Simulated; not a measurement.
# Rb3AlC2: a trial structure relaxed, part 2 of 2

Aim: relax Rb3AlC2 from this start, ScCo3B2 type (P6/mmm, No. 191), and see where it ends.

DFT PBE, scalar-relativistic, plane waves, PAW. Earlier steps stand in the parts before.

## 4. Full relaxation

input.yaml

```yaml
crystal:
  lattice:
    - [8.1264047844, 0.0, 0.0]
    - [-4.0632023922, 7.0376729847, 0.0]
    - [0.0, 0.0, 4.0070428019]
  atoms:
    - { symbol: Rb, position: [0.5, 0.0, 0.5] }
    - { symbol: Rb, position: [0.5, 0.5, 0.5] }
    - { symbol: Rb, position: [0.0, 0.5, 0.5] }
    - { symbol: Al, position: [0.0, 0.0, 0.0], spin: -0.49 }
    - { symbol: C, position: [0.3333333333, 0.6666666667, 0.0], spin: 2.35 }
    - { symbol: C, position: [0.6666666667, 0.3333333333, 0.0], spin: 2.35 }
basis:
  ecutwfc: 420
kpoints:
  mp_grid: { grid: [6, 6, 10] }
hamiltonian:
  xc: pbe
scf:
  occupations: { method: gaussian, width: 0.1 }
output:
  forces: true
  stress: true
  eigenvalues: true
  populations: true
magnetization:
  spin_polarized: true
relax:
  adjacent_minimum: "off"
  f_tol: 0.01
  max_steps: 80
  cell: { stress_tol: 0.05 }
```

Started as:

```console
$ dft run input.yaml --threads 1 --pin off --max-ram 2560MiB --backend cpu --events-out ev --progress --plain --runs-dir out
```

Log (excerpt; [...] marks lines left out):

```text
Warning: RAYON_NUM_THREADS=1 ignored (pool sized by the plan → 1); use --threads N
[...]
Pseudopotentials: kind: paw
Pseudopotential: Rb, paw, valence charge 9, recommended cutoff 420 eV (normal), Rb.paw
Pseudopotential: Al, paw, valence charge 3, recommended cutoff 420 eV (normal), Al.paw
Pseudopotential: C, paw, valence charge 4, recommended cutoff 420 eV (normal), C.paw
Functional definition: PBE
[...]
Crystal: 6 atoms, lattice volume = 229.167 Å³
Basis set: ecut = 420 eV, 4459 PW (Γ), exchange–correlation on 120×120×54 points (8 copies of the dense FFT grid, shifted against one another)
Bands: 28, of which v1, the nominal top of the filled ones, is band 19 counted from 1 (18 counted from 0)
Symmetry: 24 space group operations
Space group: P6/mmm (ITA 191), of the structure as read, at distance tolerance 6.1e-5 Å
[...]
  F+E_penalty+E_count = -10830.67302694 eV   max|allowed force component| = 2.313e-17 eV/Å   (the final SCF, on the basis selected at the relaxed cell)
  cell:  # Å, volume = 229.4499 Å³
    - [8.125217131528592, 0.0, 0.0]
    - [-4.062608565764296, 7.036644447168287, 0.0]
    - [0.0, 0.0, 4.013167606918]
  atoms:
    - { symbol: Rb, position: [0.5, 6.461417858988245e-36, 0.5] }
    - { symbol: Rb, position: [0.5, 0.5, 0.5] }
    - { symbol: Rb, position: [0.0, 0.5, 0.5] }
    - { symbol: Al, position: [5.382077548702243e-36, 4.1809174381688636e-36, 0.0] }
    - { symbol: C, position: [0.3333333333333333, 0.6666666666666667, 0.0] }
    - { symbol: C, position: [0.6666666666666667, 0.3333333333333333, 0.0] }
--- Löwdin populations: 6 sites ---
  site symbol       q [e]    m [muB]
     0     Rb      8.2721    -0.0099
     1     Rb      8.2721    -0.0099
     2     Rb      8.2721    -0.0099
     3     Al      3.3934    -0.7618
     4      C      4.7957     2.6454
     5      C      4.7957     2.6454
  spilling = 0.005236 (of n_electrons = 38.000000)
```

Wall time 81 s (1 thread of Arm Neoverse V2, shared host); peak memory 0.71 GiB.

Relaxation path:

| step | E - E(step 1) (eV/cell) | largest force component (eV/Å) | pressure (GPa) | volume (Å³) |
| --- | --- | --- | --- | --- |
| 1 | 0.0000 | 0.0000 | 0.03 | 229.17 |
| 2 | 0.0000 | 0.0000 | 0.01 | 229.45 |
| 3 | -0.0001 | 0.0000 | 0.01 | 229.45 |

Step 1 is the start. Step 3 repeats the geometry before it on a plane-wave basis chosen anew for that cell, so its energy need not be comparable with the rows above.

|  | before | after | change |
| --- | --- | --- | --- |
| a (Å) | 8.126 | 8.125 | 0.0 % |
| b (Å) | 8.126 | 8.125 | 0.0 % |
| c (Å) | 4.007 | 4.013 | +0.2 % |
| volume (Å³/atom) | 38.19 | 38.24 | +0.1 % |
| shortest distance (Å) | 3.085 | 3.087 | +0.1 % |
| space group (0.01 Å) | P6/mmm | P6/mmm | same |

The run keeps the 24 symmetry operations of the start, so it could not have lowered the symmetry.

By site:

```tsv
atom	moment in the atom's sphere (μB)	Löwdin electrons
Rb1	0.06	8.27
Rb2	0.06	8.27
Rb3	0.06	8.27
Al4	-0.40	3.39
C5	2.13	4.80
C6	2.13	4.80
```

The Löwdin counts miss 0.20 of the 38 electrons, which the atomic orbitals do not span, so they are no charges.

## 5. Variant: mp_grid.shift [0.5, 0.5, 0.5], occupations.method tetrahedron_uncorrected, width left out

input.yaml

```yaml
crystal:
  lattice:
    - [8.1252171315, 0.0, 0.0]
    - [-4.0626085658, 7.0366444472, 0.0]
    - [0.0, 0.0, 4.0131676069]
  atoms:
    - { symbol: Rb, position: [0.5, 0.0, 0.5] }
    - { symbol: Rb, position: [0.5, 0.5, 0.5] }
    - { symbol: Rb, position: [0.0, 0.5, 0.5] }
    - { symbol: Al, position: [0.0, 0.0, 0.0], spin: -0.49 }
    - { symbol: C, position: [0.3333333333, 0.6666666667, 0.0], spin: 2.35 }
    - { symbol: C, position: [0.6666666667, 0.3333333333, 0.0], spin: 2.35 }
basis:
  ecutwfc: 420
kpoints:
  mp_grid: { grid: [6, 6, 10], shift: [0.5, 0.5, 0.5] }
hamiltonian:
  xc: pbe
scf:
  occupations: { method: tetrahedron_uncorrected }
output:
  forces: true
  eigenvalues: true
  stress: true
magnetization:
  spin_polarized: true
```

Started as:

```console
$ dft run input.yaml --threads 1 --pin off --max-ram 2560MiB --backend cpu --events-out ev --progress --plain --runs-dir out
```

Log:

```text
Warning: crystal.symmetry: narrowed to the stabiliser of the k-point mesh — unitary ops 24 → 8; excluded 16 operations that carry a point of the 6×6×10 mesh (shift [0.5, 0.5, 0.5]) off the mesh (the run samples exactly the mesh kpoints.mp_grid names, as under crystal.symmetry.detect: false, and its converged state has the mesh's symmetry, not the crystal's; ε∞, the Born charges and the force constants of a linear response (`dielectric:` by the response, `phonons.method: dfpt`) are averaged over those of the crystal's operations that the state keeps within a tolerance, where `mesh_tensors`, `unaveraged_element` or `gamma_mean_max_change_ev_ang2` stands beside them; a row that `dielectric.field_direction` solves alone is averaged likewise, with nothing beside; a Γ-centred mesh of equal divisions is mapped onto itself by every operation and keeps the whole group, as does a half-shifted one under kpoints.further_shifts: images)
Warning: RAYON_NUM_THREADS=1 ignored (pool sized by the plan → 1); use --threads N
[... 10 set-up lines as earlier in the session ...]
Crystal: 6 atoms, lattice volume = 229.450 Å³
Basis set: ecut = 420 eV, 4459 PW (Γ), exchange–correlation on 120×120×54 points (8 copies of the dense FFT grid, shifted against one another)
Bands: 28, of which v1, the nominal top of the filled ones, is band 19 counted from 1 (18 counted from 0)
Symmetry: 8 space group operations
k-points: 60 of 360
[... 7 set-up lines as earlier in the session ...]
Initial density: superposition of atomic densities (chi_scale 0.1, normalization cell, long waves kept (reshape's long-wave potential 0.04 eV rms))
Starting moments: Σ|m| = 5.19 μB on 3 of 6 sites
[... 2 set-up lines as earlier in the session ...]
SCF iter   1: F=—  HF=-10830.878259 eV  |F-HF|=—  |Δ(HF+E_count)|=         —  Δρ=9.91e-3 (↑9.32e-3 ↓9.91e-3)  dr2=3.32e0  dr2_m=5.03e-2  M=4.129 μB ∫|m|=5.227 μB  β_m=0.30  ethr=3.10e-3  ⟨swp⟩=8.7  Hψ=16815  notcnv=0
preconditioner: auto → Kerker (q_TF=auto, 2.022 Å⁻¹)  [metal: no gap  n_scr=32 (ndim 8)  ℏωp=13.9 eV  f_vac=0.000]
spin=Collinear: Kerker preconditioning applied to the charge; magnetization (m = ρ↑ − ρ↓) channel mixes plain (no charge-response kernel on spin).
SCF iter   2: F=—  HF=-10830.650950 eV  |F-HF|=—  |Δ(HF+E_count)|=   2.27e-1  Δρ=7.11e-3 (↑7.11e-3 ↓5.34e-3)  dr2=1.30e0  dr2_m=2.67e-2  M=4.309 μB ∫|m|=5.456 μB  β_m=0.30  ethr=3.10e-3  ⟨swp⟩=1.5  Hψ=4686  notcnv=0  defer=68
SCF iter   3: F=—  HF=-10830.548880 eV  |F-HF|=—  |Δ(HF+E_count)|=   1.02e-1  Δρ=5.10e-3 (↑5.10e-3 ↓3.69e-3)  dr2=1.23e-1  dr2_m=2.09e-2  M=4.476 μB ∫|m|=5.957 μB  β_m=1.00  ethr=3.10e-3  ⟨swp⟩=2.4  Hψ=3810  notcnv=0  defer=78
SCF iter   4: F=—  HF=-10830.615156 eV  |F-HF|=—  |Δ(HF+E_count)|=   6.63e-2  Δρ=1.69e-3 (↑1.69e-3 ↓1.49e-3)  dr2=2.29e-2  dr2_m=2.67e-3  M=4.428 μB ∫|m|=6.190 μB  β_m=1.00  ethr=3.25e-4  ⟨swp⟩=3.0  Hψ=6235  notcnv=0  defer=357
SCF iter   5: F=—  HF=-10830.639573 eV  |F-HF|=—  |Δ(HF+E_count)|=   2.44e-2  Δρ=1.58e-3 (↑1.58e-3 ↓9.04e-4)  dr2=1.03e-2  dr2_m=1.58e-3  M=4.412 μB ∫|m|=6.318 μB  β_m=1.00  ethr=6.03e-5  ⟨swp⟩=3.1  Hψ=6079  notcnv=0  defer=361
SCF iter   6: F=—  HF=-10830.649443 eV  |F-HF|=—  |Δ(HF+E_count)|=   9.87e-3  Δρ=9.65e-4 (↑7.60e-4 ↓9.65e-4)  dr2=2.42e-2  dr2_m=1.99e-4  M=4.420 μB ∫|m|=6.393 μB  β_m=0.30  ethr=2.72e-5  ⟨swp⟩=2.9  Hψ=5095  notcnv=0  defer=361
Mixer restart at iter 6: flushing history
spin-set hold released at iteration 6 (site moments contracting): the magnetisation degrees of freedom join the quasi-Newton model from the next iteration; the mixer history was flushed
SCF iter   7: F=—  HF=-10830.650854 eV  |F-HF|=—  |Δ(HF+E_count)|=   1.41e-3  Δρ=6.02e-4 (↑3.42e-4 ↓6.02e-4)  dr2=9.98e-3  dr2_m=7.77e-5  M=4.409 μB ∫|m|=6.387 μB  β_m=0.54  ethr=2.72e-5  ⟨swp⟩=2.0  Hψ=3909  notcnv=0  defer=361
SCF iter   8: F=—  HF=-10830.652982 eV  |F-HF|=—  |Δ(HF+E_count)|=   2.13e-3  Δρ=1.63e-4 (↑1.58e-4 ↓1.63e-4)  dr2=1.07e-3  dr2_m=5.92e-6  M=4.389 μB ∫|m|=6.380 μB  β_m=0.70  ethr=2.63e-5  ⟨swp⟩=2.5  Hψ=4101  notcnv=0  defer=361
SCF iter   9: F=—  HF=-10830.652907 eV  |F-HF|=—  |Δ(HF+E_count)|=   7.48e-5  Δρ=7.67e-5 (↑7.67e-5 ↓7.11e-5)  dr2=8.40e-5  dr2_m=6.06e-6  M=4.381 μB ∫|m|=6.377 μB  β_m=0.85  ethr=2.81e-6  ⟨swp⟩=3.3  Hψ=5583  notcnv=0  defer=356
SCF iter  10: F=—  HF=-10830.653124 eV  |F-HF|=—  |Δ(HF+E_count)|=   2.17e-4  Δρ=2.36e-5 (↑2.36e-5 ↓2.35e-5)  dr2=4.21e-6  dr2_m=6.65e-7  M=4.379 μB ∫|m|=6.373 μB  β_m=0.93  ethr=2.21e-7  ⟨swp⟩=3.0  Hψ=4735  notcnv=0  defer=356
SCF iter  11: F=—  HF=-10830.653128 eV  |F-HF|=—  |Δ(HF+E_count)|=   4.40e-6  Δρ=6.93e-6 (↑6.93e-6 ↓6.02e-6)  dr2=4.93e-7  dr2_m=2.42e-8  M=4.379 μB ∫|m|=6.372 μB  β_m=0.96  ethr=1.11e-8  ⟨swp⟩=3.0  Hψ=4741  notcnv=0  defer=356
SCF iter  12: F=-10830.653129 eV  HF=-10830.653129 eV  |F-HF|=1.85e-8  |Δ(HF+E_count)|=   4.49e-7  Δρ=1.49e-6 (↑1.33e-6 ↓1.49e-6)  dr2=2.58e-8  dr2_m=1.26e-9  M=4.379 μB ∫|m|=6.372 μB  ethr=2.63e-10  ⟨swp⟩=8.0  Hψ=19229  notcnv=0
SCF 1 converged in 12 iterations: F = -10830.653129 eV  dr2 = 2.58e-8
SCF converged after 12 iterations
Magnetization: 4.3788 μB (21.1894 up, 16.8106 down)
Absolute magnetization: 6.3722 μB (∫|ρ↑−ρ↓|, with the PAW one-centre terms)
Spin contamination: 0.9802 ħ² per cell (⟨S²⟩ above its minimum at these occupations)
Per-site moments (μB) at R_I (Å): [(0.0630346323788568, 1.2732809751237404), (0.06301532721708525, 1.2732809751237404), (0.06303463237885618, 1.2732809751237402), (-0.518126030649858, 1.65543163784625), (2.13013159482052, 1.2732809751237404), (2.13013159482052, 1.2732809751237402)]
Free energy (F): -10830.653129 eV
Harris-Foulkes:  -10830.653129 eV  (|F-HF|=1.85e-8)
Internal energy: -10830.653054 eV  (E = F + TS)
E sigma→0 (E₀):  -10830.653129 eV
Entropy (-TS):   -0.000075 eV (-0.012 meV/atom)
Fermi energy:    3.083369 eV
--- Per-component energies (eV) ---
  E_band       = -304.427847
  E_kinetic    = 756.312791
  E_local      = -2340.804077  (includes V_loc(G=0)·N_el)
  E_nonlocal   = 587.744383
  E_hartree    = 682.507123
  E_xc         = -519.770133
  E_vxc        = -547.952766  (∫ρ·V_xc dr)
  E_paw        = -8516.957031  (= ΣΔE_a)
  E_vpaw       = -124.743138  (= ΣTr[D̂ρ^β])
  E_aug_tail   = 0.000003  (compensation charges beyond the density's cutoff)
  E_ewald      = -1479.686114
  E_smearing   = -0.000075  (= −TS)
  E_closure    = -0.000000  (closes the sum)
  Σ components = -10830.653129   (vs F -10830.653129, Δ=0.00e0)
--- Forces (eV/Å), atoms counted from 1 ---
  atom   1  Rb    -0.00000000     0.00000000     0.00000000
  atom   2  Rb     0.00000000     0.00000000     0.00000000
  atom   3  Rb     0.00000000     0.00000000     0.00000000
  atom   4  Al     0.00000000     0.00000000     0.00000000
  atom   5  C     -0.00015430     0.00008908     0.00000000
  atom   6  C      0.00015430    -0.00008908     0.00000000
  max |Σ_I F_I| component: 0.00e0 eV/Å
--- Stress (GPa, compression-positive) ---
       -0.008333      -0.000025       0.000000
       -0.000025      -0.008362       0.000000
        0.000000       0.000000       0.102977
  P = ⅓ Tr σ = 0.0288 GPa (0.288 kbar)
--- Band table (eV; the first three rows and the last of 120) ---
  k-point 0 ↑: bands = ["-24.3503", "-24.3164", "-24.3144", "-9.2084", "-8.6407", "-8.6240", "-8.3894", "-8.3497", "-8.3039", "-8.2830", "-8.2290", "-8.2247", "-6.6243", "-5.8203", "-1.2116", "1.1441", "1.1669", "1.8055", "1.9050", "1.9151", "2.2431", "3.7215", "3.8910", "5.8227", "6.5755", "6.7282", "6.7920", "6.8735"]
  k-point 1 ↑: bands = ["-24.3450", "-24.3116", "-24.3097", "-9.1390", "-8.6286", "-8.6107", "-8.5069", "-8.3813", "-8.3155", "-8.3090", "-8.3023", "-8.2715", "-6.4569", "-5.9362", "-1.0641", "1.2944", "1.2962", "1.7516", "1.8121", "1.8267", "1.9574", "3.8521", "3.9915", "5.4659", "6.1786", "6.7831", "6.8425", "7.2312"]
  k-point 2 ↑: bands = ["-24.3366", "-24.3038", "-24.3019", "-9.0158", "-8.7434", "-8.5991", "-8.5892", "-8.4503", "-8.4405", "-8.3687", "-8.2814", "-8.2528", "-6.2265", "-6.1345", "-0.7850", "1.3538", "1.4910", "1.5390", "1.6819", "1.7329", "1.8390", "4.0604", "4.1789", "4.3743", "6.5428", "6.8554", "6.9098", "7.8749"]
  k-point 59 ↓: bands = ["-24.2653", "-24.2512", "-24.2416", "-8.6946", "-8.6156", "-8.5721", "-8.5547", "-8.4685", "-8.4649", "-8.3956", "-8.3240", "-8.1732", "-3.4321", "-3.2421", "-0.7881", "2.3003", "3.2271", "3.2533", "3.6759", "3.9210", "3.9755", "4.1031", "4.4716", "5.0143", "5.8313", "6.2102", "7.4738", "7.5883"]
```

Wall time 39 s (1 thread of Arm Neoverse V2, shared host); peak memory 0.79 GiB.

```tsv
run	ending	energy change	pressure (GPa)	gap (eV)	abs. moment (μB)	force (eV/Å)	cycles	time
step 4	converged	0	0.0	0.00	6.21	0.00	-	81 s
variant	converged	+2.4 meV/atom (σ→0)	0.0	0.00	6.37	0.00	12	39 s
```

Changing the k-point mesh and smearing moves the energy by +2.4 meV/atom (σ→0 values), and the absolute moment goes from 6.21 to 6.37 μB. More than one kind of setting changed, and this run alone doesn't tell their shares apart.

## 6. Results

This closing draws on all 2 parts. Changes of volume or cell count from the first structure of part 1.

Formation energies count from the elements, computed with the same settings in runs not shown here.

```
                          quantity                                                                       value
                              cell  a = 8.125 Å, b = 8.125 Å, c = 4.013 Å, α = 90.00°, β = 90.00°, γ = 120.00°
                       space group                                                            P6/mmm (No. 191)
                            volume                                                               38.24 Å³/atom
                   gap on the mesh                                                                none (metal)
formation energy from the elements                                                              +1.796 eV/atom
                    largest moment                                                                     2.13 μB
```

In words: The space group stayed P6/mmm, and from the first guess the volume went from 25.10 to 38.24 Å³/atom. The formation energy of +1.80 eV/atom is positive, so the elements lie lower than this structure; another structure of the compound can lie lower.
